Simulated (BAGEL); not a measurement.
# SnH2O2 (SMILES [OH][Sn][OH]): a chain of runs

We compute the energy (HF/ANO-RCC-VDZP), then the energy (NEVPT2(2,2)/ANO-RCC-VDZP) of SnH2O2. 

Program for the calculation: BAGEL 1.2.2.

2 further runs of the same task are left out: 2 set aside as unsound or not needed.

### 1 The structure to begin with

The species is SnH2O2 (5 atoms), meant as a singlet with charge 0. As SMILES, `[OH][Sn][OH]`. The O1–H4 distance was set to 1.536 Å, away from the relaxed value. At this shape a bond of the SMILES string is far longer than usual.

Bond lengths: O1–Sn2 1.987 Å, Sn2–O3 1.966 Å, O3–H5 0.964 Å. Angles: O1–Sn2–O3 91.9°, Sn2–O3–H5 111.9°. A long bond or contact: O1–H4 1.536 Å.

### 2 The energy at HF/ANO-RCC-VDZP (DKH2, density fitting with AutoAux) (run 1)

Input file input.json:

```json
{ "bagel": [

{
  "title": "molecule",
  "basis": "ano-rcc-vdzp.json",
  "df_basis": "ano-rcc-vdzp-autoaux.json",
  "angstrom": true,
  "dkh": true,
  "geometry": [
    { "atom": "O", "xyz": [   -0.434137,    0.287845,   -0.483235 ] },
    { "atom": "Sn", "xyz": [    0.396463,   -0.833855,    0.931465 ] },
    { "atom": "O", "xyz": [    2.111963,    0.112945,    0.766665 ] },
    { "atom": "H", "xyz": [   -1.901200,   -0.005600,   -0.831400 ] },
    { "atom": "H", "xyz": [    2.077363,    0.805145,    0.097265 ] }
  ]
},
{ "title": "hf" },
{ "title": "print", "file": "orbitals.molden", "orbitals": true }

]}
```

The basis set ANO-RCC-VDZP is read from a file made from the Basis Set Exchange's data (not shown).

The run is started by

```console
$ BAGEL_NUM_THREADS=1 BAGEL input.json > input.out
```

Output:

```text
* using 1 threads per process

  ===============================================================
  ===============================================================

  *** Geometry ***

  { "atom" : "O", "xyz" : [     -0.820400,      0.543948,     -0.913182 ] },
  { "atom" : "Sn", "xyz" : [      0.749206,     -1.575758,      1.760214 ] },
  { "atom" : "O", "xyz" : [      3.991032,      0.213435,      1.448787 ] },
  { "atom" : "H", "xyz" : [     -3.592747,     -0.010582,     -1.571118 ] },
  { "atom" : "H", "xyz" : [      3.925647,      1.521504,      0.183804 ] },

  Number of auxiliary basis functions:      934

  Since a DF basis is specified, we compute 2- and 3-index integrals:
    o Being stored without compression. Storage requirement is 0.049 GB

  Number of basis functions:       81
  Number of electrons      :       68

    * METHOD: MOLECULE                             1.36

  *** RHF ***

  === Nuclear Repulsion ===
   255.3447325551

      * DIIS with orbital gradients will be used.

  === RHF iteration (ano-rcc-vdzp.json) ===
      0      -6322.78301638          0.03502515           0.23
      1      -6322.61391812          0.04231640           0.23
      2      -6323.40997223          0.00421080           0.22
      3      -6323.41879749          0.00222738           0.22
      4      -6323.42207964          0.00052140           0.22
      5      -6323.42247991          0.00021228           0.22
      6      -6323.42256314          0.00008456           0.22
      7      -6323.42258333          0.00002915           0.22
      8      -6323.42258598          0.00001407           0.22
      9      -6323.42258670          0.00000641           0.24
     10      -6323.42258682          0.00000336           0.23
     11      -6323.42258685          0.00000130           0.22
     12      -6323.42258685          0.00000056           0.22
     13      -6323.42258685          0.00000022           0.22
     14      -6323.42258685          0.00000014           0.23
     15      -6323.42258685          0.00000005           0.23
     16      -6323.42258685          0.00000002           0.23
     17      -6323.42258685          0.00000001           0.23
     18      -6323.42258685          0.00000001           0.23
    * SCF iteration converged.

    * Permanent dipole moment:
           (    1.158140,     0.727911,    -0.194782) a.u.

    * METHOD: HF                                   5.38

    * METHOD: PRINT                                0.01

  ===============================================================
```

It took 6.9 s on 1 thread of Arm Neoverse V2, shared host; peak memory 0.21 GiB.

### 3 A single-point energy at NEVPT2(2,2)/ANO-RCC-VDZP (DKH2, density fitting with AutoAux) (run 2)

Input file calc.json:

```json
{ "bagel": [

{
  "title": "molecule",
  "basis": "ano-rcc-vdzp.json",
  "df_basis": "ano-rcc-vdzp-autoaux.json",
  "angstrom": "true",
  "dkh": "true",
  "geometry": [
    { "atom": "O", "xyz": [      -0.434137,       0.287845,      -0.483235 ] },
    { "atom": "Sn", "xyz": [       0.396463,      -0.833855,       0.931465 ] },
    { "atom": "O", "xyz": [       2.111963,       0.112945,       0.766665 ] },
    { "atom": "H", "xyz": [      -1.901200,      -0.005600,      -0.831400 ] },
    { "atom": "H", "xyz": [       2.077363,       0.805145,       0.097265 ] }
  ]
},

{ "title": "hf", "charge": 0 },

{
  "title": "nevpt2",
  "nstate": 1,
  "nact": 2,
  "nclosed": 33,
  "charge": 0,
  "active": [32, 36],
  "maxiter": 200,
  "natocc": "true",
  "ncore": 20
},

{ "title": "print", "file": "orbitals.molden", "orbitals": "true" }

]}
```

The basis set ANO-RCC-VDZP is read from a file made from the Basis Set Exchange's data (not shown).

The run is started by

```console
$ BAGEL_NUM_THREADS=1 BAGEL calc.json > calc.out
```

Output:

```text
* using 1 threads per process

  ===============================================================
  ===============================================================

  *** Geometry ***

  { "atom" : "O", "xyz" : [     -0.820400,      0.543948,     -0.913182 ] },
  { "atom" : "Sn", "xyz" : [      0.749206,     -1.575758,      1.760214 ] },
  { "atom" : "O", "xyz" : [      3.991032,      0.213435,      1.448787 ] },
  { "atom" : "H", "xyz" : [     -3.592747,     -0.010582,     -1.571118 ] },
  { "atom" : "H", "xyz" : [      3.925647,      1.521504,      0.183804 ] },

  Number of auxiliary basis functions:      934

  Since a DF basis is specified, we compute 2- and 3-index integrals:
    o Being stored without compression. Storage requirement is 0.049 GB

  Number of basis functions:       81
  Number of electrons      :       68

    * METHOD: MOLECULE                             1.35

  *** RHF ***

  === Nuclear Repulsion ===
   255.3447325551

      * DIIS with orbital gradients will be used.

  === RHF iteration (ano-rcc-vdzp.json) ===
      0      -6322.78301638          0.03502515           0.22
      1      -6322.61391812          0.04231640           0.21
      2      -6323.40997223          0.00421080           0.21
      3      -6323.41879749          0.00222738           0.21
      4      -6323.42207964          0.00052140           0.20
      5      -6323.42247991          0.00021228           0.21
      6      -6323.42256314          0.00008456           0.21
      7      -6323.42258333          0.00002915           0.20
      8      -6323.42258598          0.00001407           0.20
      9      -6323.42258670          0.00000641           0.21
     10      -6323.42258682          0.00000336           0.21
     11      -6323.42258685          0.00000130           0.21
     12      -6323.42258685          0.00000056           0.21
     13      -6323.42258685          0.00000022           0.20
     14      -6323.42258685          0.00000014           0.20
     15      -6323.42258685          0.00000005           0.20
     16      -6323.42258685          0.00000002           0.20
     17      -6323.42258685          0.00000001           0.20
     18      -6323.42258685          0.00000001           0.20
    * SCF iteration converged.

    * Permanent dipole moment:
           (    1.158140,     0.727911,    -0.194782) a.u.

    * METHOD: HF                                   4.94

    * freezing 20 orbitals
  ---------------------------
      CASSCF calculation
  ---------------------------

    ==== Active orbitals : =====
         Orbital 32
         Orbital 36
    ============================

    * nstate   :      1
    * nclosed  :     33
    * nact     :      2
    * nvirt    :     46
  === CASSCF iteration (ano-rcc-vdzp.json) ===

    * Using the second-order algorithm

      0  0     -6323.42779337     1.02e-03      0.08

      1  0     -6323.47187808     2.73e-03      0.97

      2  0     -6323.47809166     7.30e-04      1.02

      3  0     -6323.47836016     2.98e-04      1.10

      4  0     -6323.47838622     1.16e-04      1.07

      5  0     -6323.47838970     4.40e-05      1.07

      6  0     -6323.47839018     1.65e-05      1.07

      7  0     -6323.47839025     6.15e-06      1.06

      8  0     -6323.47839026     2.29e-06      1.07

      9  0     -6323.47839026     8.55e-07      1.08

     10  0     -6323.47839026     3.19e-07      1.07

     11  0     -6323.47839026     1.19e-07      1.01

     12  0     -6323.47839026     4.42e-08      0.95

     13  0     -6323.47839026     1.65e-08      0.92

     14  0     -6323.47839025     6.13e-09      0.88

    * Second-order optimization converged. *

     guess   0:   closed 1.                   open ..

  === FCI iteration ===

      0  0     -6323.41869120     1.03e-01      0.00
      1  0     -6323.47702964     1.38e-02      0.00
      2  0 *   -6323.47839026     3.05e-16      0.00

     * ci vector, state   0, <S^2> = 0.0000
       2.     0.9604862838
       .2    -0.2783273230

  === DF-NEVPT2 calculation ===

    * 3-index integral transformation done
    * assembly done

      NEVPT2 correlation energy:   -0.9171450858      0.13

          (+0)     -0.6997337774
          (+0)'    -0.1631923406
          (+1)     -0.0104547049
          (+1)'    -0.0000334604
          (+2)     -0.0007015971
          (-1)     -0.0394338422
          (-1)'    -0.0000979266
          (-2)     -0.0034974366

      NEVPT2 total energy:       -6324.3955353407

    * METHOD: NEVPT2                              15.86

    * METHOD: PRINT                                0.01

  ===============================================================
```

Run time: 23 s. Hardware: 1 thread of Arm Neoverse V2, shared host; peak memory 0.23 GiB.

### 4 Results

| quantity | value |
| --- | --- |
| run 1, HF/ANO-RCC-VDZP: total energy | -6323.42259 Eh |
| run 1, HF/ANO-RCC-VDZP: dipole moment | 3.51 D |
| run 1, HF/ANO-RCC-VDZP: HOMO energy | -10.13 eV |
| run 1, HF/ANO-RCC-VDZP: LUMO energy | 0.60 eV |
| run 1, HF/ANO-RCC-VDZP: HOMO–LUMO gap | 10.73 eV |
| run 2, NEVPT2(2,2)/ANO-RCC-VDZP: total energy | -6324.39554 Eh |
